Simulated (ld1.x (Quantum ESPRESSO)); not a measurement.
**Ac, TM: a sweep of the radius of the s waves**

One potential is built and tested. Then the radius of the s waves is changed, to learn what it costs or gains.

Program: ld1.x (Quantum ESPRESSO) 7.5. Reference atom: PBE, scalar-relativistic, spherical and spin-unpolarised. All values are calculated.

## Step 1: The atom and the settings

The settings as typed:

```
element                 : actinium (Ac, Z = 89)
type                    : norm-conserving Troullier–Martins (Kleinman–Bylander form)
frozen core             : [Rn]
valence charge          : 3
reference configuration : 6d1 7s2 7p0
partial waves           : 7s (bound): rc 3.95 bohr; 7p (bound, empty): rc 4.05 bohr; 6d (bound): rc 4.20 bohr; 5f channel at 0.2 Ry: rc 3.55 bohr
local potential         : all-electron potential smoothed inside 3.70 bohr (lloc = -1)
core correction         : not asked for
```

The nodes and maxima of the atom's own shells, from an earlier all-electron run, set the scale for the radii.

All-electron outer shells of the reference configuration (PBE, scalar-relativistic, ld1.x):

```csv
shell,level (eV),outermost node (bohr),outermost maximum (bohr)
6s,-40.59,0.84,1.45
6p,-20.12,0.95,1.75
7s,-3.94,1.90,3.76
6d,-2.25,1.17,2.65
7p,-1.18,2.40,5.20
```

## Step 2: The first potential

The input, Ac.in:

```
 &input
   title='Ac', zed=89., rel=1, dft='PBE', iswitch=3,
   config='[Rn] 5f-2 6d1 7s2 7p0',
   nld=4, rlderiv=4.55, eminld=-2.0, emaxld=5.0, deld=0.02
 /
 &inputp
   pseudotype=2, tm=.true., lloc=-1, rcloc=3.70,
   nlcc=.false.,
   file_pseudopw='Ac.UPF', file_wfcaegen='ae.wfc', file_wfcncgen='nc.wfc', file_beta='beta', file_chi='chi'
 /
4
7S  1  0   2.00   0.00  3.95  3.95  0.0
7P  2  1   0.00   0.00  4.05  4.05  0.0
6D  3  2   1.00   0.00  4.20  4.20  0.0
5F  4  3  -2.00   0.20  3.55  3.55  0.0
 &test
   configts(1)='6d1 7s2 7p0'
 /
```

Launch:

```bash
$ ld1.x < Ac.in > Ac.out
```

The output, Ac.out (without the banner and most projector matrices):

```text
     Program LD1 v.7.5
     --------------------------- All-electron run ----------------------------

     Ac
     scalar relativistic calculation

     atomic number is 89.00
     dft =PBE   lsd =0 sic =0 latt =0  beta=0.20 tr2=1.0E-14
     Exchange-correlation= PBE
                           (   1   4   3   4   0   0   0)
     mesh =1289 r(mesh) = 100.62127 a.u. xmin = -7.00 dx = 0.01250
     1 Ry =  13.60569312 eV, c = 137.03599908

     n l     nl                  e(Ry)          e(Ha)          e(eV)
     1 0     1S 1( 2.00)     -7873.5173     -3936.7586   -107124.6601
     2 0     2S 1( 2.00)     -1453.4931      -726.7466    -19775.7817
     2 1     2P 1( 6.00)     -1219.9261      -609.9631    -16597.9405
     3 0     3S 1( 2.00)      -362.4540      -181.2270     -4931.4373
     3 1     3P 1( 6.00)      -297.0770      -148.5385     -4041.9378
     4 0     4S 1( 2.00)       -90.0625       -45.0313     -1225.3629
     4 1     4P 1( 6.00)       -68.6904       -34.3452      -934.5801
     3 2     3D 1(10.00)      -237.6221      -118.8111     -3233.0140
     5 0     5S 1( 2.00)       -19.3143        -9.6571      -262.7838
     5 1     5P 1( 6.00)       -12.8720        -6.4360      -175.1327
     4 2     4D 1(10.00)       -46.2487       -23.1244      -629.2460
     6 0     6S 1( 2.00)        -2.9832        -1.4916       -40.5879
     5 2     5D 1(10.00)        -5.8894        -2.9447       -80.1288
     4 3     4F 1(14.00)       -22.1056       -11.0528      -300.7615
     6 1     6P 1( 6.00)        -1.4789        -0.7394       -20.1211
     6 2     6D 1( 1.00)        -0.1655        -0.0828        -2.2521
     7 0     7S 1( 2.00)        -0.2899        -0.1450        -3.9448
     7 1     7P 1( 0.00)        -0.0870        -0.0435        -1.1843

     final scf error:  8.0E-15 reached in  30 iterations

     Etot =  -51407.762214 Ry,  -25703.881107 Ha, -699438.236826 eV

     Ekin =   59735.427838 Ry,   29867.713919 Ha,  812741.899737 eV
     Encl = -129524.662602 Ry,  -64762.331301 Ha,-1762272.811219 eV
     Eh   =   19271.067127 Ry,    9635.533563 Ha,  262196.225477 eV
     Exc  =    -889.594577 Ry,    -444.797289 Ha,  -12103.550820 eV

     normalization and overlap integrals

     s(1S/1S) =  1.000000  <r> =   0.0143  <r2> =    0.0003  r(max) =   0.0086
     s(2S/2S) =  1.000000  <r> =   0.0602  <r2> =    0.0043  r(max) =   0.0510
     s(2P/2P) =  1.000000  <r> =   0.0556  <r2> =    0.0038  r(max) =   0.0428
     s(3S/3S) =  1.000000  <r> =   0.1552  <r2> =    0.0276  r(max) =   0.1439
     s(3P/3P) =  1.000000  <r> =   0.1588  <r2> =    0.0293  r(max) =   0.1457
     s(4S/4S) =  1.000000  <r> =   0.3376  <r2> =    0.1286  r(max) =   0.3203
     s(4P/4P) =  1.000000  <r> =   0.3625  <r2> =    0.1492  r(max) =   0.3409
     s(3D/3D) =  1.000000  <r> =   0.1442  <r2> =    0.0243  r(max) =   0.1193
     s(5S/5S) =  1.000000  <r> =   0.7140  <r2> =    0.5696  r(max) =   0.6780
     s(5P/5P) =  1.000000  <r> =   0.8047  <r2> =    0.7266  r(max) =   0.7493
     s(4D/4D) =  1.000000  <r> =   0.3773  <r2> =    0.1639  r(max) =   0.3452
     s(6S/6S) =  1.000000  <r> =   1.5994  <r2> =    2.8576  r(max) =   1.4533
     s(5D/5D) =  1.000000  <r> =   0.9607  <r2> =    1.0495  r(max) =   0.8597
     s(4F/4F) =  1.000000  <r> =   0.3787  <r2> =    0.1688  r(max) =   0.3009
     s(6P/6P) =  1.000000  <r> =   1.9756  <r2> =    4.3956  r(max) =   1.7531
     s(6D/6D) =  1.000000  <r> =   3.5567  <r2> =   15.1206  r(max) =   2.6482
     s(7S/7S) =  1.000000  <r> =   4.3386  <r2> =   21.2421  r(max) =   3.7579
     s(7P/7P) =  1.000000  <r> =   6.3304  <r2> =   45.8454  r(max) =   5.2011

     ------------------------ End of All-electron run ------------------------

     --------------------- Generating NC pseudopotential ---------------------

      Generating local potential from pseudized AE potential:
      Matching radius rcloc =   3.7000

      Local pseudo, rcloc= 3.711 Estimated cut-off energy=     1.76 Ry

      Wfc   7S  rcut= 3.902  Using Troullier-Martins method

      Wfc   7P  rcut= 4.000  Using Troullier-Martins method

      Wfc   6D  rcut= 4.205  Using Troullier-Martins method

      Wfc   5F  rcut= 3.530  Using Troullier-Martins method

     ------------------- End of pseudopotential generation -------------------

     [... the all-electron block is printed once more ...]


     Computing logarithmic derivative in   4.56142
     Computing logarithmic derivative in   4.56142
     Computing the partial wave expansion
     R is outside the sphere for l=    0 j= 0.00
     R is outside the sphere for l=    1 j= 0.00
     R is outside the sphere for l=    2 j= 0.00
     R is outside the sphere for l=    3 j= 0.00

     ---------------------- Testing the pseudopotential ----------------------

     Ac
     scalar relativistic calculation

     atomic number is 89.00   valence charge is  3.00
     dft =PBE   lsd =0 sic =0 latt =0  beta=0.20 tr2=1.0E-14
     mesh =1289 r(mesh) = 100.62127 xmin = -7.00 dx = 0.01250

     n l     nl             e AE (Ry)        e PS (Ry)    De AE-PS (Ry)
     3 2     6D   1( 1.00)       -0.16552       -0.16552        0.00000
     1 0     7S   1( 2.00)       -0.28994       -0.28994        0.00000
     2 1     7P   1( 0.00)       -0.08705       -0.08705       -0.00000

     eps = 6.6E-15  iter =  9

     Etot =  -51407.762214 Ry,  -25703.881107 Ha, -699438.236826 eV
     Etotps =    -2.476834 Ry,      -1.238417 Ha,     -33.699050 eV

     Ekin =       1.325836 Ry,       0.662918 Ha,      18.038912 eV
     Encl =      -5.137276 Ry,      -2.568638 Ha,     -69.896207 eV
     Ehrt =       1.981540 Ry,       0.990770 Ha,      26.960222 eV
     Ecxc =      -0.857502 Ry,      -0.428751 Ha,     -11.666913 eV
     Epseu=       0.210569 Ry,       0.105284 Ha,       2.864936 eV

     ---------------------- End of pseudopotential test ----------------------
```

Run time: 7 s. Hardware: 1 thread of Neoverse-N1, shared host. (Generation and the later configuration tests together.)

All-electron and pseudo partial waves u(r) = r·R(r), from the program's wave files:

```csv
r (bohr),7p AE,7p PS,7s AE,7s PS
0.210,-0.0402,0.0030,-0.0773,0.0100
0.420,0.0093,0.0115,0.0648,0.0209
0.630,0.1174,0.0246,0.1578,0.0334
0.840,0.0515,0.0408,-0.0287,0.0485
1.050,-0.0670,0.0582,-0.2073,0.0674
1.260,-0.1556,0.0752,-0.2714,0.0913
1.470,-0.1939,0.0908,-0.2332,0.1214
1.680,-0.1878,0.1047,-0.1330,0.1586
1.890,-0.1504,0.1171,-0.0069,0.2034
2.100,-0.0943,0.1294,0.1212,0.2553
2.310,-0.0292,0.1430,0.2373,0.3122
2.520,0.0383,0.1594,0.3350,0.3707
2.730,0.1037,0.1804,0.4126,0.4264
2.940,0.1647,0.2067,0.4710,0.4749
3.150,0.2200,0.2387,0.5122,0.5128
3.360,0.2689,0.2749,0.5386,0.5386
3.570,0.3113,0.3124,0.5525,0.5525
3.780,0.3472,0.3473,0.5561,0.5561
3.990,0.3770,0.3770,0.5513,0.5513
4.200,0.4009,0.4009,0.5398,0.5398
4.410,0.4194,0.4194,0.5230,0.5230
4.620,0.4328,0.4328,0.5022,0.5022
4.830,0.4416,0.4416,0.4786,0.4786
5.040,0.4464,0.4464,0.4530,0.4530
5.250,0.4477,0.4477,0.4263,0.4263
5.460,0.4460,0.4460,0.3992,0.3992
```

## Step 3: Configuration tests

The input, Ac.test.in:

```
 &input
   title='Ac', zed=89., rel=1, dft='PBE', iswitch=2,
   config='[Rn] 5f-2 6d1 7s2 7p0'
 /
 &test
   file_pseudo='Ac.UPF', nconf=8,
   configts(1)='6d1 7s2 7p0',
   configts(2)='6d1 7s1 7p0',
   configts(3)='6d1 7s0 7p0',
   configts(4)='6d1 7s1.5 7p0',
   configts(5)='6d1 7s1 7p1',
   configts(6)='6d1.5 7s1.5 7p0',
   configts(7)='6d1 7s0 7p2',
   configts(8)='6d0 7s2 7p1'
 /
```

Launch:

```bash
$ ld1.x < Ac.test.in > Ac.test.out
```

Ac.test.out, the pseudopotential blocks, each with the warnings that came before it:

```text
     ---------------------- Testing the pseudopotential ----------------------

     Ac
     scalar relativistic calculation

     atomic number is 89.00   valence charge is  3.00
     dft =PBE   lsd =0 sic =0 latt =0  beta=0.20 tr2=1.0E-14
     mesh =1289 r(mesh) = 100.62127 xmin = -7.00 dx = 0.01250

     n l     nl             e AE (Ry)        e PS (Ry)    De AE-PS (Ry)
     3 2     6D   1( 1.00)       -0.16552       -0.16552        0.00000
     1 0     7S   1( 2.00)       -0.28994       -0.28994        0.00000
     2 1     7P   1( 0.00)       -0.08705       -0.08705       -0.00000

     eps = 6.8E-15  iter = 18

     Etot =  -51407.762214 Ry,  -25703.881107 Ha, -699438.236826 eV
     Etotps =    -2.476834 Ry,      -1.238417 Ha,     -33.699050 eV

     Ekin =       1.325836 Ry,       0.662918 Ha,      18.038913 eV
     Encl =      -5.137277 Ry,      -2.568638 Ha,     -69.896208 eV
     Ehrt =       1.981540 Ry,       0.990770 Ha,      26.960222 eV
     Ecxc =      -0.857502 Ry,      -0.428751 Ha,     -11.666913 eV
     Epseu=       0.210569 Ry,       0.105284 Ha,       2.864936 eV

     ---------------------- End of pseudopotential test ----------------------

     BEWARE! Errors in PS-KS equations
     Warning: n=1, l=0 expected 0 nodes, found 1
     Warning: n=2, l=1 expected 0 nodes, found 1
     Warning: n=3, l=2 expected 0 nodes, found 1
     ---------------------- Testing the pseudopotential ----------------------

     Ac
     [...]
     n l     nl             e AE (Ry)        e PS (Ry)    De AE-PS (Ry)
     3 2     6D   1( 1.00)       -0.54736       -0.44013       -0.10723  !
     1 0     7S   1( 1.00)       -0.63738       -1.35029        0.71291  !
     2 1     7P   1( 0.00)       -0.37786       -0.37786        0.00000

     eps = 4.8E-15  iter = 51

     Etot =  -51407.302175 Ry,  -25703.651087 Ha, -699431.977668 eV
     Etotps =    -1.790422 Ry,      -0.895211 Ha,     -24.359930 eV
     dEtot_ae =       0.460040 Ry
     dEtot_ps =       0.686413 Ry,   Delta E=      -0.226373 Ry

     [...]
     ---------------------- End of pseudopotential test ----------------------

     ---------------------- Testing the pseudopotential ----------------------

     Ac
     [...]
     n l     nl             e AE (Ry)        e PS (Ry)    De AE-PS (Ry)
     3 2     6D   1( 1.00)       -0.98186       -0.97066       -0.01119  !
     1 0     7S   1( 0.00)       -1.02311       -1.02311        0.00000
     2 1     7P   1( 0.00)       -0.70823       -0.73004        0.02181  !

     eps = 8.0E-15  iter =  8

     Etot =  -51406.475331 Ry,  -25703.237666 Ha, -699420.727891 eV
     Etotps =    -1.197267 Ry,      -0.598634 Ha,     -16.289649 eV
     dEtot_ae =       1.286883 Ry
     dEtot_ps =       1.279567 Ry,   Delta E=       0.007316 Ry

     [...]
     ---------------------- End of pseudopotential test ----------------------

     Warning: convergence not achieved
     ---------------------- Testing the pseudopotential ----------------------

     Ac
     [...]
     n l     nl             e AE (Ry)        e PS (Ry)    De AE-PS (Ry)
     3 2     6D   1( 1.00)       -0.34897       -0.34699       -0.00198
     1 0     7S   1( 1.50)       -0.45845       -0.45727       -0.00118
     2 1     7P   1( 0.00)       -0.22664       -0.22643       -0.00021

     eps = 5.3E-05  iter =201

     Etot =  -51407.575664 Ry,  -25703.787832 Ha, -699435.698682 eV
     Etotps =    -2.290969 Ry,      -1.145485 Ha,     -31.170227 eV
     dEtot_ae =       0.186550 Ry
     dEtot_ps =       0.185865 Ry,   Delta E=       0.000685 Ry

     [...]
     ---------------------- End of pseudopotential test ----------------------

     Warning: convergence not achieved
     ---------------------- Testing the pseudopotential ----------------------

     Ac
     [...]
     n l     nl             e AE (Ry)        e PS (Ry)    De AE-PS (Ry)
     3 2     6D   1( 1.00)       -0.23470       -0.23513        0.00043
     1 0     7S   1( 1.00)       -0.34470       -0.34456       -0.00014
     2 1     7P   1( 1.00)       -0.13029       -0.13060        0.00031

     eps = 1.7E-02  iter =201

     Etot =  -51407.553484 Ry,  -25703.776742 Ha, -699435.396902 eV
     Etotps =    -2.278275 Ry,      -1.139137 Ha,     -30.997507 eV
     dEtot_ae =       0.208731 Ry
     dEtot_ps =       0.198560 Ry,   Delta E=       0.010171 Ry

     [...]
     ---------------------- End of pseudopotential test ----------------------

     ---------------------- Testing the pseudopotential ----------------------

     Ac
     [...]
     n l     nl             e AE (Ry)        e PS (Ry)    De AE-PS (Ry)
     3 2     6D   1( 1.50)       -0.14948       -0.15106        0.00158
     1 0     7S   1( 1.50)       -0.27809       -0.27799       -0.00011
     2 1     7P   1( 0.00)       -0.08201       -0.08179       -0.00022

     eps = 6.8E-15  iter = 35

     Etot =  -51407.699073 Ry,  -25703.849536 Ha, -699437.377742 eV
     Etotps =    -2.414008 Ry,      -1.207004 Ha,     -32.844251 eV
     dEtot_ae =       0.063142 Ry
     dEtot_ps =       0.062827 Ry,   Delta E=       0.000315 Ry

     [...]
     ---------------------- End of pseudopotential test ----------------------

     ---------------------- Testing the pseudopotential ----------------------

     Ac
     [...]
     n l     nl             e AE (Ry)        e PS (Ry)    De AE-PS (Ry)
     3 2     6D   1( 1.00)       -0.29579       -0.28445       -0.01134  !
     1 0     7S   1( 0.00)       -0.39042       -0.38763       -0.00279
     2 1     7P   1( 2.00)       -0.16637       -0.16363       -0.00274

     eps = 2.4E-15  iter = 17

     Etot =  -51407.334222 Ry,  -25703.667111 Ha, -699432.413693 eV
     Etotps =    -2.052700 Ry,      -1.026350 Ha,     -27.928403 eV
     dEtot_ae =       0.427992 Ry
     dEtot_ps =       0.424135 Ry,   Delta E=       0.003858 Ry

     [...]
     ---------------------- End of pseudopotential test ----------------------

     Warning: convergence not achieved
     ---------------------- Testing the pseudopotential ----------------------

     Ac
     [...]
     n l     nl             e AE (Ry)        e PS (Ry)    De AE-PS (Ry)
     3 2     6D   1( 0.00)       -0.27350       -0.27350        0.00000
     1 0     7S   1( 2.00)       -0.37223       -0.33482       -0.03741  !
     2 1     7P   1( 1.00)       -0.14244       -0.01307       -0.12938  !

     eps = 3.8E-03  iter =201

     Etot =  -51407.657733 Ry,  -25703.828866 Ha, -699436.815285 eV
     Etotps =    -0.682703 Ry,      -0.341351 Ha,      -9.288643 eV
     dEtot_ae =       0.104481 Ry
     dEtot_ps =       1.794132 Ry,   Delta E=      -1.689650 Ry

     [...]
     ---------------------- End of pseudopotential test ----------------------
```

4 tests gave no usable energy difference (6d1 7s1 7p0; 6d1 7s1.5 7p0; 6d1 7s1 7p1; 6d0 7s2 7p1).

Excitation and ionisation energies from 6d1 7s2 7p0, with the error of the potential. The frozen-core shift comes from a second all-electron run, not shown, with the core orbitals held at their reference shape; it is that run's ΔE less the relaxed one.

```tsv
valence configuration	charge	ΔE all-electron (eV)	error AE − PS (meV)	frozen-core shift (meV)
6d1 7s0 7p0	+2	17.509	+100	+82
6d1.5 7s1.5 7p0	0	0.859	+4.3	+4.6
6d1 7s0 7p2	0	5.823	+52	+31
```

## Step 4: Does it scatter like the atom?

Taken from the files of the generation run. The phase is arctan(r·u′/u) with u = r·R, unwrapped, with energies in Ry. A pole is an energy at which the radial function vanishes at the test radius. The pseudo phase is shifted by a multiple of π to meet the all-electron one at the reference energy. Levels narrower than the energy grid can be missing from the poles. 

```tsv
channel	radius (bohr)	reference (Ry)	poles AE	poles PS	window around the reference with phases within 0.05 rad (Ry)	largest difference near zero (rad)
s	4.56	-0.29	0.27, 3.29	-0.13, 0.32, 2.89	below -0.2	3.127
p	4.56	-0.09	-1.46, 1.02, 4.33	0.29, 1.47, 4.17	-1.4 to 0.0	3.023
d	4.56	-0.17	0.06, 2.31	0.06, 2.33	below 0.9	0.037
f	4.56	0.20	0.05, 1.65, 4.37	0.03, 1.40, 3.90	0.1 to 0.5	0.267
```

Phases (rad) along the scan:

```csv
E (Ry),s AE,s PS,p AE,p PS
-2.00,1.393,1.392,1.395,-1.740
-1.52,1.354,1.352,1.188,-1.770
-1.04,1.269,1.266,-1.803,-1.823
-0.56,0.867,0.855,-1.928,-1.943
-0.08,-1.335,-4.432,-2.586,-2.586
0.40,-1.613,-4.740,-4.423,-5.923
0.88,-1.755,-4.879,-4.677,-7.701
1.36,-2.127,-5.235,-4.783,-7.835
1.84,-4.184,-7.409,-4.903,-7.915
2.32,-4.561,-7.745,-5.362,-8.025
2.80,-4.658,-7.841,-7.444,-8.730
3.28,-4.712,-7.912,-7.720,-10.786
3.76,-4.755,-8.030,-7.801,-10.940
4.24,-4.808,-9.288,-7.847,-11.003
4.72,-4.908,-10.812,-7.884,-11.057
```

(Continued in part 2 of 2.)
